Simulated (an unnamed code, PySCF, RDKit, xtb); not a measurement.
# TaHCl4O: which of the isomers drawn lies lowest?, part 2 of 2

A sample of isomers of TaHCl4O is drawn. Aim: find which of them has the lowest free energy at 298.15 K, then its properties. The sample is small against all isomers, and the most stable one of this formula need not be in it. One structure proposed beforehand is put among the starts (marked given), to see whether the search confirms or beats it.

xtb, the unnamed code and PySCF; isolated molecules.

### 11 c802ar at MP2/def2-TZVPP

The input, input.yaml:

```yaml
crystal:
  periodic: [false, false, false]
  atoms:
    - {symbol: Cl, position_ang: [2.090205, 0.099337, -1.040488]}
    - {symbol: Cl, position_ang: [-1.812071, -0.649091, -1.305010]}
    - {symbol: Cl, position_ang: [-0.335227, 2.260068, -1.358033]}
    - {symbol: Cl, position_ang: [-0.384357, 1.411313, 1.791442]}
    - {symbol: O, position_ang: [0.207100, -1.320155, 0.774106]}
    - {symbol: Ta, position_ang: [-0.032431, 0.266169, -0.171848]}
    - {symbol: H, position_ang: [0.328083, -2.135643, 1.264231]}
basis:
  gaussian:
    orbitals: def2-TZVPP
correlation:
  method: mp2
  frozen_orbitals: {O: 1, Ta: 0, H: 0, Cl: 5}
```

Run with:

```
$ dft run input.yaml --threads 2 --pin off --max-ram 5220MiB --events-out events.jsonl --progress --plain --runs-dir runs
```

Standard output:

```text
Warning: RAYON_NUM_THREADS=2 ignored (pool sized by the plan → 2); use --threads N
Functional definition: HF
  name "HF"
  exchange = exact_x
  correlation = 0
1649 factors; integrals over basis functions are off by at most 7.5e-4 eV
mean field evaluation 1: about -53605.7257 eV, gradient 5.5e1 eV
mean field evaluation 2: about -53606.0423 eV, gradient 5.5e1 eV
mean field evaluation 4: about -53612.5268 eV, gradient 4.1e0 eV
mean field evaluation 8: about -53612.6127 eV, gradient 6.1e-1 eV
mean field evaluation 16: about -53612.6152 eV, gradient 2.2e-6 eV
mean field -53612.61524693 eV, -1970.2272703888 hartree, gradient 2.2e-6 eV, S^2 0.000000; 0 other end points of the search recorded, 0 dependent functions left out
21 core orbitals not correlated: weight in the atoms' cores, before any rotation towards them, 1.000 or more for the frozen orbitals, at most 0.000 for the correlated occupied ones
reference -53612.61524693 eV, -1970.2272703888 hartree; 24, 24 occupied and 224, 224 virtual orbitals, 1649 factors
second order -38.43192795 eV of doubles, -0.00000000 eV of singles
Total energy: -53651.04717488 eV, -1971.6396176909 hartree
```

It took 18 s on 2 threads of Arm Neoverse N1, shared host; peak memory 0.77 GiB.

### 12 The ranking

Energies in kcal/mol from c802ar; G adds the thermal terms to the CCSD(T)/def2-SVP + MP2/def2-TZVPP - MP2/def2-SVP energy. The columns left of the relaxed level are at the tight-binding geometries, except for labels with r, relaxed at the screening level.

| label | SMILES | spin | r2SCAN-D4/def2-SVP | PBE0-D4/def2-SVP | HF/def2-SVP | MP2/def2-SVP | CCSD(T)/def2-SVP + MP2/def2-TZVPP - MP2/def2-SVP | G | share at equilibrium | T1 |
| --- | --- | --- | --- | --- | --- | --- | --- | --- | --- | --- |
| c802ar | [OH][Ta]([Cl])([Cl])([Cl])[Cl] ‡ | singlet | 0.0 | 0.0 | 0.0 | 0.0 | 0.0 | 0.0 | 100.0 % | 0.018 |

‡ marks the bonded skeleton alone, with all bonds drawn single: no Lewis structure was assigned that passes a check against the bond lengths.

Lowest found: c802ar, `[OH][Ta]([Cl])([Cl])([Cl])[Cl]` ‡, a singlet. Bond lengths: Cl1–Ta6 2.300 Å, Cl2–Ta6 2.300 Å, Cl3–Ta6 2.340 Å, Cl4–Ta6 2.300 Å, O5–Ta6 1.862 Å, O5–H7 0.959 Å. Some angles: Cl1–Ta6–Cl2 120.0°, Cl1–Ta6–Cl3 89.4°, Cl1–Ta6–Cl4 120.0°, Cl1–Ta6–O5 90.7°, Cl2–Ta6–Cl3 89.4°, Cl2–Ta6–Cl4 120.0°, Cl2–Ta6–O5 90.6°, Cl3–Ta6–Cl4 89.4°, Cl3–Ta6–O5 179.9°, Cl4–Ta6–O5 90.6°.

```xyz
7

Cl    2.0902    0.0993   -1.0405
Cl   -1.8121   -0.6491   -1.3050
Cl   -0.3352    2.2601   -1.3580
Cl   -0.3844    1.4113    1.7914
O     0.2071   -1.3202    0.7741
Ta   -0.0324    0.2662   -0.1718
H     0.3281   -2.1356    1.2642
```

‡ marks the bonded skeleton alone, with all bonds drawn single: no Lewis structure was assigned that passes a check against the bond lengths.

### 13 Density, orbitals and dipole (PBE0/def2-SVPD)

input.yaml, as its differences from that of step 11:

```diff
@@ -12,5 +12,7 @@
   gaussian:
-    orbitals: def2-TZVPP
-correlation:
-  method: mp2
-  frozen_orbitals: {O: 1, Ta: 0, H: 0, Cl: 5}
+    orbitals: def2-SVPD
+hamiltonian:
+  xc: {name: PBE0}
+output:
+  forces: true
+  orbitals: {seedname: orbitals}
```

Run with:

```
$ dft run input.yaml --threads 2 --pin off --max-ram 5220MiB --events-out events.jsonl --progress --plain --runs-dir runs
```

Standard output, shortened:

```text
Warning: RAYON_NUM_THREADS=2 ignored (pool sized by the plan → 2); use --threads N
[... 2 set-up lines as earlier in the session ...]
[...]
1600 factors; integrals over basis functions are off by at most 1.0e-3 eV
[...]
mean field -53678.27642926 eV, -1972.6402743328 hartree, gradient 3.9e-5 eV, S^2 0.000000; 0 other end points of the search recorded, 0 dependent functions left out
[...]
reference -53678.27647270 eV, -1972.6402759291 hartree; 45, 45 occupied and 129, 129 virtual orbitals, 1600 factors
Total energy: -53678.27647270 eV, -1972.6402759291 hartree
Atom 0 at     2.090205     0.099337    -1.040488 Å, force     0.078438    -0.000170    -0.036101 eV/Å
Atom 1 at    -1.812071    -0.649091    -1.305010 Å, force    -0.067343    -0.028229    -0.045683 eV/Å
Atom 2 at    -0.335227     2.260068    -1.358033 Å, force    -0.021821     0.145168    -0.086601 eV/Å
Atom 3 at    -0.384357     1.411313     1.791442 Å, force    -0.014128     0.048485     0.069787 eV/Å
Atom 4 at     0.207100    -1.320155     0.774106 Å, force     0.034272    -0.229778     0.137849 eV/Å
Atom 5 at    -0.032431     0.266169    -0.171848 Å, force     0.005498    -0.036726     0.021858 eV/Å
Atom 6 at     0.328083    -2.135643     1.264231 Å, force    -0.014915     0.101250    -0.061108 eV/Å
Dipole moment:     0.092050    -0.609147     0.363248 e Å
```

It took 16 s on 2 threads of Arm Neoverse N1, shared host; peak memory 0.59 GiB.

### 14 Electronic excitations (TD-PBE0/def2-SVPD)

An in-house driver calls PySCF's response routines at TD-PBE0/def2-SVPD; it has no typed input.

Standard output:

```text
coarse grid: 41792 points
cycle   1  E = -1972.1886540561  dE = -1.219e+01  |g| = 1.362e+00  |ddm| = 8.819e+00
cycle   2  E = -1971.3324035572  dE =  8.563e-01  |g| = 2.157e+00  |ddm| = 3.471e+00
cycle   3  E = -1972.6353472441  dE = -1.303e+00  |g| = 1.501e-01  |ddm| = 2.339e+00
cycle   4  E = -1972.6295844901  dE =  5.763e-03  |g| = 2.226e-01  |ddm| = 3.645e-01
cycle   5  E = -1972.6400874639  dE = -1.050e-02  |g| = 4.209e-02  |ddm| = 1.915e-01
cycle   6  E = -1972.6404704965  dE = -3.830e-04  |g| = 5.423e-03  |ddm| = 4.899e-02
cycle   7  E = -1972.6404789935  dE = -8.497e-06  |g| = 2.457e-03  |ddm| = 1.060e-02
final grid: 79120 points
cycle   8  E = -1972.6402724387  dE =  3.617e-06  |g| = 4.345e-03  |ddm| = 9.060e-03
cycle   9  E = -1972.6402543778  dE =  1.806e-05  |g| = 9.079e-03  |ddm| = 1.567e-02
cycle  10  E = -1972.6402776136  dE = -2.324e-05  |g| = 1.217e-03  |ddm| = 1.067e-02
cycle  11  E = -1972.6402780400  dE = -4.264e-07  |g| = 1.596e-04  |ddm| = 1.576e-03
cycle  12  E = -1972.6402780453  dE = -5.221e-09  |g| = 2.378e-05  |ddm| = 1.288e-04
cycle  13  E = -1972.6402780454  dE = -1.301e-10  |g| = 5.140e-06  |ddm| = 3.042e-05
converged SCF energy = -1972.6402780454

Static polarisability (au): isotropic 106.196, principal 104.836 104.882 108.871

Singlet excitations
state   eV       nm        f      main configurations
  1   4.3898    282.4   0.00000   H->L 0.51, H-1->L+1 0.48
  2   4.4762    277.0   0.00330   H->L+1 0.30, H-1->L 0.30, H-1->L+1 0.20
  3   4.4763    277.0   0.00331   H-1->L+1 0.31, H->L 0.29, H-1->L 0.19
  4   4.8459    255.9   0.00000   H->L+3 0.49, H-1->L+2 0.49
  5   4.8823    253.9   0.00084   H->L+2 0.77, H-1->L+3 0.16
  6   4.8886    253.6   0.00304   H-1->L+2 0.47, H->L+3 0.47
  7   4.8895    253.6   0.00277   H-1->L+3 0.76, H->L+2 0.17
  8   5.1103    242.6   0.04614   H-1->L 0.39, H->L+1 0.39

Triplet excitations (Tamm-Dancoff, eV): 4.0988 4.2234 4.2235
```

The roots found:

| excited state | energy (eV) | strength |
| --- | --- | --- |
| 1 | 4.390 | 0.0000 |
| 2 | 4.476 | 0.0033 |
| 3 | 4.476 | 0.0033 |
| 4 | 4.846 | 0.0000 |
| 5 | 4.882 | 0.0008 |
| 6 | 4.889 | 0.0030 |
| 7 | 4.889 | 0.0028 |
| 8 | 5.110 | 0.0461 |

### 15 The cation at the same geometry (PBE0/def2-SVPD)

input.yaml, as its differences from that of step 13:

```diff
@@ -13,6 +13,7 @@
     orbitals: def2-SVPD
+total_charge: 1
+magnetization:
+  spin_polarized: true
+  initial_magnetization: 1
 hamiltonian:
   xc: {name: PBE0}
-output:
-  forces: true
-  orbitals: {seedname: orbitals}
```

Run with:

```
$ dft run input.yaml --threads 2 --pin off --max-ram 5220MiB --events-out events.jsonl --progress --plain --runs-dir runs
```

Standard output:

```text
Warning: RAYON_NUM_THREADS=2 ignored (pool sized by the plan → 2); use --threads N
[... 2 set-up lines as earlier in the session ...]
  parameter a = 0.25
  parameter kappa = 0.804
  parameter beta = 0.06672455060314922
  exchange = (1 - a)*pbe_x(kappa = kappa, mu = beta*pi^2/3) + a*exact_x
  correlation = pbe_c(beta = beta)
1600 factors; integrals over basis functions are off by at most 1.0e-3 eV
mean field evaluation 1: about -53657.5600 eV, gradient 5.1e1 eV
mean field evaluation 2: about -53535.4065 eV, gradient 1.5e2 eV
mean field evaluation 4: about -53666.4070 eV, gradient 1.3e1 eV
mean field evaluation 8: about -53667.3477 eV, gradient 3.2e-1 eV
mean field evaluation 16: about -53667.4504 eV, gradient 2.3e-2 eV
mean field evaluation 32: about -53667.4517 eV, gradient 3.9e-5 eV
mean field evaluation 64: about -53667.4506 eV, gradient 7.3e-2 eV
mean field -53667.45165605 eV, -1972.2424712547 hartree, gradient 3.4e-6 eV, S^2 0.760489; 7 other end points of the search recorded, 0 dependent functions left out
reference -53667.45170413 eV, -1972.2424730214 hartree; 45, 44 occupied and 129, 130 virtual orbitals, 1600 factors
Total energy: -53667.45170413 eV, -1972.2424730214 hartree
```

Wall time 3.1 min (2 threads of Arm Neoverse N1, shared host); peak memory 0.98 GiB.

Difference from the parent: 10.82 eV.

### 16 The anion at the same geometry (PBE0/def2-SVPD)

The input, input.yaml:

```yaml
crystal:
  periodic: [false, false, false]
  atoms:
    - symbol: Cl
      position_ang: [2.090205, 0.099337, -1.040488]
    - symbol: Cl
      position_ang: [-1.812071, -0.649091, -1.305010]
    - symbol: Cl
      position_ang: [-0.335227, 2.260068, -1.358033]
    - symbol: Cl
      position_ang: [-0.384357, 1.411313, 1.791442]
    - symbol: O
      position_ang: [0.207100, -1.320155, 0.774106]
    - symbol: Ta
      position_ang: [-0.032431, 0.266169, -0.171848]
    - symbol: H
      position_ang: [0.328083, -2.135643, 1.264231]
basis:
  gaussian:
    orbitals: def2-SVPD
total_charge: -1
magnetization:
  spin_polarized: true
  initial_magnetization: 1
hamiltonian:
  xc: {name: PBE0}
scf:
  lower_state_search: off
```

Run with:

```
$ dft run input.yaml --threads 2 --pin off --max-ram 5220MiB --events-out events.jsonl --progress --plain --runs-dir runs
```

Standard output, shortened:

```text
Warning: RAYON_NUM_THREADS=2 ignored (pool sized by the plan → 2); use --threads N
[... 2 set-up lines as earlier in the session ...]
[...]
1600 factors; integrals over basis functions are off by at most 1.0e-3 eV
[...]
mean field -53679.77621104 eV, -1972.6953902965 hartree, gradient 5.1e-6 eV, S^2 0.752977; 0 other end points of the search recorded, 0 dependent functions left out
reference -53679.77624743 eV, -1972.6953916340 hartree; 46, 45 occupied and 128, 129 virtual orbitals, 1600 factors
Total energy: -53679.77624743 eV, -1972.6953916340 hartree
Checks for a lower state left out: stability, starts, cluster_reference, orbital_swaps, neighbouring_geometries, increment
```

Run time: 31 s. Hardware: 2 threads of Arm Neoverse N1, shared host; peak memory 0.83 GiB.

Parent less the species with the added electron: 1.50 eV.

### 17 The triplet at the same geometry (PBE0/def2-SVPD)

input.yaml, as its differences from that of step 16:

```diff
@@ -18,11 +18,4 @@
 basis:
-  gaussian:
-    orbitals: def2-SVPD
-total_charge: -1
-magnetization:
-  spin_polarized: true
-  initial_magnetization: 1
-hamiltonian:
-  xc: {name: PBE0}
-scf:
-  lower_state_search: off
+  gaussian: {orbitals: def2-SVPD}
+magnetization: {spin_polarized: true, initial_magnetization: 2}
+hamiltonian: {xc: pbe0}
```

Run with:

```
$ dft run input.yaml --threads 2 --pin off --max-ram 5220MiB --events-out events.jsonl --progress --plain --runs-dir runs
```

Standard output, shortened:

```text
Warning: RAYON_NUM_THREADS=2 ignored (pool sized by the plan → 2); use --threads N
[... 7 set-up lines as earlier in the session ...]
1600 factors; integrals over basis functions are off by at most 1.0e-3 eV
mean field evaluation 1: about -53667.8271 eV, gradient 4.1e1 eV
mean field evaluation 2: about -53588.4689 eV, gradient 1.3e2 eV
mean field evaluation 4: about -53673.0999 eV, gradient 1.2e1 eV
mean field evaluation 8: about -53674.0676 eV, gradient 8.1e-1 eV
mean field evaluation 16: about -53674.0755 eV, gradient 4.1e-2 eV
mean field evaluation 32: about -53674.0773 eV, gradient 7.4e-4 eV
mean field evaluation 64: about -53674.0704 eV, gradient 9.0e-1 eV
mean field -53674.07727036 eV, -1972.4859580895 hartree, gradient 7.5e-6 eV, S^2 2.006319; 7 other end points of the search recorded, 0 dependent functions left out
reference -53674.07731286 eV, -1972.4859596513 hartree; 46, 44 occupied and 128, 130 virtual orbitals, 1600 factors
Total energy: -53674.07731286 eV, -1972.4859596513 hartree
```

Run time: 3.7 min. Hardware: 2 threads of Arm Neoverse N1, shared host; peak memory 1 GiB.

It lies 4.20 eV above the singlet.

### 18 Outcome

What follows sums up all 2 parts.

```
                                           quantity                                                                              value
                             lowest structure found                                          [OH][Ta]([Cl])([Cl])([Cl])[Cl] ‡, singlet
                                             funnel  10 starts, 4 minima at GFN2-xTB, 6 screening runs, 1 rescued, 3 relaxed, 1 ranked
                     dipole moment (PBE0/def2-SVPD)                                                                             3.44 D
                       HOMO energy (PBE0/def2-SVPD)                                                                           -8.96 eV
                       LUMO energy (PBE0/def2-SVPD)                                                                           -3.09 eV
                     HOMO–LUMO gap (PBE0/def2-SVPD)                                                                            5.87 eV
              lowest excitation (TD-PBE0/def2-SVPD)                                                                4.39 eV (f = 0.000)
lowest triplet excitation, same level, Tamm-Dancoff                                                                            4.10 eV
                         vertical ionisation energy                                                                           10.82 eV
                         vertical electron affinity                                                                            1.50 eV
                      vertical triplet less singlet                                                                           +4.20 eV
```

What this shows: The lowest structure found is `[OH][Ta]([Cl])([Cl])([Cl])[Cl]` ‡. Only this structure reached the final ranking, so no rival was compared at the last level. Spin-orbit coupling, which matters for elements this heavy, is left out. The structure proposed beforehand is the winner. Lowest found is not proven lowest: the search is finite, and each finalist counts with one conformer. Only 1 drawn pattern was tried, so whole families of isomers are missing, and the result ranks this sample alone.

‡ marks the bonded skeleton alone, with all bonds drawn single: no Lewis structure was assigned that passes a check against the bond lengths.
